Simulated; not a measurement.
# TaW2: one candidate of a structure search, part 2 of 2

Aim: relax a trial structure of TaW2 and see where it ends.

DFT PBE, scalar-relativistic, plane waves, PAW.

### 4 Relaxation on the finer mesh

The end of the coarse run is made exact in the group found at a tolerance of 0.06 Å and reduced to its primitive cell.

Input file input.yaml:

```yaml
crystal:
  lattice:
    - [4.2850081371, 0.0, 0.0]
    - [0.0, 4.2850081371, 0.0]
    - [0.0, 0.0, 3.2328517806]
  atoms:
    - { symbol: Ta, position: [0.0, 0.0, 0.0] }
    - { symbol: W, position: [0.0, 0.5, 0.5] }
    - { symbol: W, position: [0.5, 0.0, 0.5] }
basis:
  ecutwfc: 420
kpoints:
  mp_grid: { grid: [12, 12, 14] }
hamiltonian:
  xc: pbe
scf:
  occupations: { method: gaussian, width: 0.1 }
output:
  forces: true
  stress: true
  eigenvalues: true
  write_density: true
  write_potential: true
  elf: true
  volumetric_format: npy
relax:
  adjacent_minimum: "off"
  f_tol: 0.01
  max_steps: 80
  cell: { stress_tol: 0.05 }
```

The run is started by

```sh
> dft run input.yaml --threads 1 --pin off --max-ram 2560MiB --backend cpu --events-out ev --progress --plain --runs-dir out
```

The program printed, shortened:

```text
Warning: RAYON_NUM_THREADS=1 ignored (pool sized by the plan → 1); use --threads N
[...]
Pseudopotentials: kind: paw
Pseudopotential: Ta, paw, valence charge 13, recommended cutoff 420 eV (normal), Ta.paw
Pseudopotential: W, paw, valence charge 14, recommended cutoff 420 eV (normal), W.paw
Functional definition: PBE
[...]
Crystal: 3 atoms, lattice volume = 59.359 Å³
Basis set: ecut = 420 eV, 1131 PW (Γ), exchange–correlation on 60×60×48 points (8 copies of the dense FFT grid, shifted against one another)
Bands: 25, of which v1, the nominal top of the filled ones, is band 21 counted from 1 (20 counted from 0)
Symmetry: 16 space group operations
Space group: P4/mmm (ITA 123), of the structure as read, at distance tolerance 3.9e-5 Å
k-points: 224 of 2016
[...]
SCF iter   1: F=—  HF=-30698.278333 eV  |F-HF|=—  |Δ(HF+E_count)|=         —  Δρ=8.44e-3  dr2=9.92e-2  ethr=1.77e-3  ⟨swp⟩=5.0  Hψ=24090  notcnv=0
[...]
  atom   2  W      0.00000000     0.00000000     0.00000000
  atom   3  W      0.00000000     0.00000000     0.00000000
[...]
--- Stress (GPa, compression-positive) ---
       -0.002092       0.000000       0.000000
        0.000000      -0.002092       0.000000
        0.000000       0.000000      -0.016191
  P = ⅓ Tr σ = -0.0068 GPa (-0.068 kbar)
--- Band table (eV; the first three rows and the last of 224) ---
[... band rows left out ...]
[...]
--- Relaxed structure (3 steps of the walk, 3 accepted, 1 SCFs on fresh bases) ---
  F+E_penalty+E_count = -30698.26241373 eV   max|allowed force component| = 9.926e-30 eV/Å   (the final SCF, on the basis selected at the relaxed cell)
  cell:  # Å, volume = 59.4328 Å³
    - [4.29342441608142, 1.0577891525735389e-34, 0.0]
    - [1.0577891525735389e-34, 4.29342441608142, 0.0]
    - [0.0, 0.0, 3.2241743425892815]
  atoms:
    - { symbol: Ta, position: [2.8530030416291105e-36, 1.682540255319732e-37, 0.0] }
    - { symbol: W, position: [-2.5457565602228977e-36, 0.5, 0.49999999999999994] }
    - { symbol: W, position: [0.5, 3.4382344347838056e-37, 0.49999999999999994] }
```

Wall time 2.8 min (1 thread of AMD EPYC (Zen 3), shared host); peak memory 0.57 GiB.

Step by step:

| step | E - E(step 1) (eV/cell) | largest force component (eV/Å) | pressure (GPa) | volume (Å³) |
| --- | --- | --- | --- | --- |
| 1 | 0.0000 | 0.0000 | 0.20 | 59.36 |
| 2 | 0.0000 | 0.0000 | -0.42 | 59.57 |
| 3 | -0.0003 | 0.0000 | -0.01 | 59.43 |
| 4 | -0.0003 | 0.0000 | -0.01 | 59.43 |

Step 1 is the start. Step 4 repeats the geometry before it on a plane-wave basis chosen anew for that cell, so its energy need not be comparable with the rows above.

|  | before | after | change |
| --- | --- | --- | --- |
| a (Å) | 4.285 | 4.293 | +0.2 % |
| b (Å) | 4.285 | 4.293 | +0.2 % |
| c (Å) | 3.233 | 3.224 | -0.3 % |
| volume (Å³/atom) | 19.79 | 19.81 | +0.1 % |
| shortest distance (Å) | 2.684 | 2.685 | 0.0 % |
| space group (0.01 Å) | P4/mmm | P4/mmm | same |

The run keeps the 16 symmetry operations of the start, so it could not have lowered the symmetry.

Density in a lattice plane of the grid's cell (edges 4.29 and 3.22 Å, at 0.000 of the third edge), which holds Ta and W.

Ten even steps from '0' (0.26 e/Å³) to '9' (5.19 e/Å³):
```
788631000000000000013688
887521000000000000012578
654210000000000000001245
221100000122322100000112
000000001356665310000000
000000012589998521000000
000000014799899741000000
000000014798789741000000
000000014799899741000000
000000012589998521000000
000000001356665310000000
221100000122322100000112
654210000000000000001245
887521000000000000012578
788631000000000000013688
578741000000000000014787
```
Columns run along the first of these edges and rows up along the second, over one cell in 24 and 16 even steps from the bottom left corner. Atoms in the plane (fractional): Ta at (0.00, 0.00), W at (0.50, 0.50).

ELF in the same plane.

Ten even steps from ' ' (0.00) to '@' (0.71):
```
..==%%@@%%++--==++******++******++==--++%%@@%%==
##%%@@@@##++--==++++====--====++++==--++##@@@@%%
@@@@@@##++====++++====------====++++====++##@@@@
****++==--======++++**######**++++======--==++**
::::::----======**%%@@@@@@@@@@%%**======----::::
::::--======--==##@@@@%%##%%@@@@##==--======--::
--====++++==--==##@@%%==::==%%@@##==--==++++====
==++++**++----==##@@**::  ::**@@##==----++**++++
--====++++==--==##@@%%==::==%%@@##==--==++++====
::::--======--==##@@@@%%##%%@@@@##==--======--::
::::::----======**%%@@@@@@@@@@%%**======----::::
****++==--======++++**######**++++======--==++**
@@@@@@##++====++++====------====++++====++##@@@@
##%%@@@@##++--==++++====--====++++==--++##@@@@%%
..==%%@@%%++--==++******++******++==--++%%@@%%==
  ..**@@@@**--==++##############++==--**@@@@**..
```
Columns run along the first of these edges and rows up along the second, over one cell in 24 and 16 even steps from the bottom left corner. Atoms in the plane (fractional): Ta at (0.00, 0.00), W at (0.50, 0.50).

Both are smooth fields of the valence electrons: close to the nuclei they are not physical.

Outside the cores ELF peaks at 0.53 on the W–W line, 1.7 Å from W; 0.53 between the atoms, 1.7 Å from W.

### 5 The same system, input altered

Input file input.yaml:

```yaml
crystal:
  lattice:
    - [4.2934244161, 0.0, 0.0]
    - [0.0, 4.2934244161, 0.0]
    - [0.0, 0.0, 3.2241743426]
  atoms:
    - { symbol: Ta, position: [0.0, 0.0, 0.0] }
    - { symbol: W, position: [0.0, 0.5, 0.5] }
    - { symbol: W, position: [0.5, 0.0, 0.5] }
basis:
  ecutwfc: 420
  ecutrho_ratio: 1
kpoints:
  mp_grid: { grid: [12, 12, 14] }
hamiltonian:
  xc: pbe
scf:
  occupations: { method: gaussian, width: 0.1 }
  max_iter: 50
output:
  forces: true
  eigenvalues: true
  stress: true
```

The run is started by

```sh
> dft run input.yaml --threads 1 --pin off --max-ram 2560MiB --backend cpu --events-out ev --progress --plain --runs-dir out
```

The program printed, shortened:

```text
Warning: basis.ecutrho_ratio = 1 (ecutrho = 420 eV) is below the records' recommended 1680 eV
settings of this run that can trade accuracy for cost: basis.ecutrho_ratio < 4. Do not mix this run's numbers with those of runs without the same settings; the input reference describes each key
Warning: RAYON_NUM_THREADS=1 ignored (pool sized by the plan → 1); use --threads N
[...]
[... 4 set-up lines as earlier in the session ...]
[...]
Crystal: 3 atoms, lattice volume = 59.433 Å³
Basis set: ecut = 420 eV, 1131 PW (Γ), exchange–correlation on 48×48×32 points (8 copies of the dense FFT grid, shifted against one another)
Bands: 25, of which v1, the nominal top of the filled ones, is band 21 counted from 1 (20 counted from 0)
[... 1 set-up line as earlier in the session ...]
[...]
SCF iter   8: F=-30699.081768 eV  HF=-30699.081768 eV  |F-HF|=6.03e-9  |Δ(HF+E_count)|=   2.82e-8  Δρ=4.52e-6  dr2=1.43e-8  ethr=2.44e-10  ⟨swp⟩=6.5  Hψ=20952  notcnv=0
[...]
SCF converged after 8 iterations
Free energy (F): -30699.081768 eV
[...]
E sigma→0 (E₀):  -30699.075037 eV
Entropy (-TS):   -0.013461 eV (-4.487 meV/atom)
Fermi energy:    16.938000 eV
[...]
--- Forces (eV/Å), atoms counted from 1 ---
  atom   1  Ta     0.00000000     0.00000000     0.00000000
  atom   2  W      0.00000000     0.00000000     0.00000000
  atom   3  W     -0.00000000    -0.00000000     0.00000000
[...]
--- Stress (GPa, compression-positive) ---
       12.556952       0.000000       0.000000
        0.000000      12.556952       0.000000
        0.000000       0.000000       9.713585
  P = ⅓ Tr σ = 11.6092 GPa (116.092 kbar)
--- Band table (eV; the first three rows and the last of 224) ---
[... band rows left out ...]
[...]
settings of this run that can trade accuracy for cost: basis.ecutrho_ratio < 4. Do not mix this run's numbers with those of runs without the same settings; the input reference describes each key
```

Wall time 55 s (1 thread of AMD EPYC (Zen 3), shared host); peak memory 0.57 GiB.

### 6 Checking the result

The program finished normally, with warnings (cutoff below recommended). Its log warns: «basis.ecutrho_ratio = 1 (ecutrho = 420 eV) is below the records' recommended 1680 eV»

In the input, basis.ecutrho_ratio is 1. The density cutoff must be at least four times the energy cutoff of the waves.

To undo it: delete basis.ecutrho_ratio (the default then holds).

| run | ending | energy change | pressure (GPa) | gap (eV) | force (eV/Å) | cycles | time |
| --- | --- | --- | --- | --- | --- | --- | --- |
| step 4 | converged | 0 | 0.0 | 0.00 | 0.00 | - | 2.8 min |
| altered | converged | -273.1 meV/atom | 11.6 | 0.00 | 0.00 | 8 | 55 s |

Changing the numerical grids moves the energy by -273.1 meV/atom, and the pressure goes from 0.0 to 11.6 GPa. The log warns that the cutoff is under what these potentials recommend, so the shift holds truncation error.

### 7 Results

What follows sums up all 2 parts. Changes of volume or cell count from the first structure of part 1.

| quantity | value |
| --- | --- |
| symmetry at the end (tolerance 0.05 Å) | space group P4/mmm (No. 123) |
| conventional cell | a = 4.293 Å, b = 4.293 Å, c = 3.224 Å, α = 90.00°, β = 90.00°, γ = 90.00° |
| volume | 19.81 Å³/atom |
| energy over the elements | +1.21 eV/atom |
| gap on the mesh | none (metal) |

What this shows: The space group P4/mmm (No. 123) is kept, and the volume per atom grows by 25.9 % from the first guess. The formation energy is positive, so the separate elements lie lower. No finished test with a distortion of lower symmetry is shown, so the end may be a saddle point. Spin-orbit coupling is left out for Ta, W.
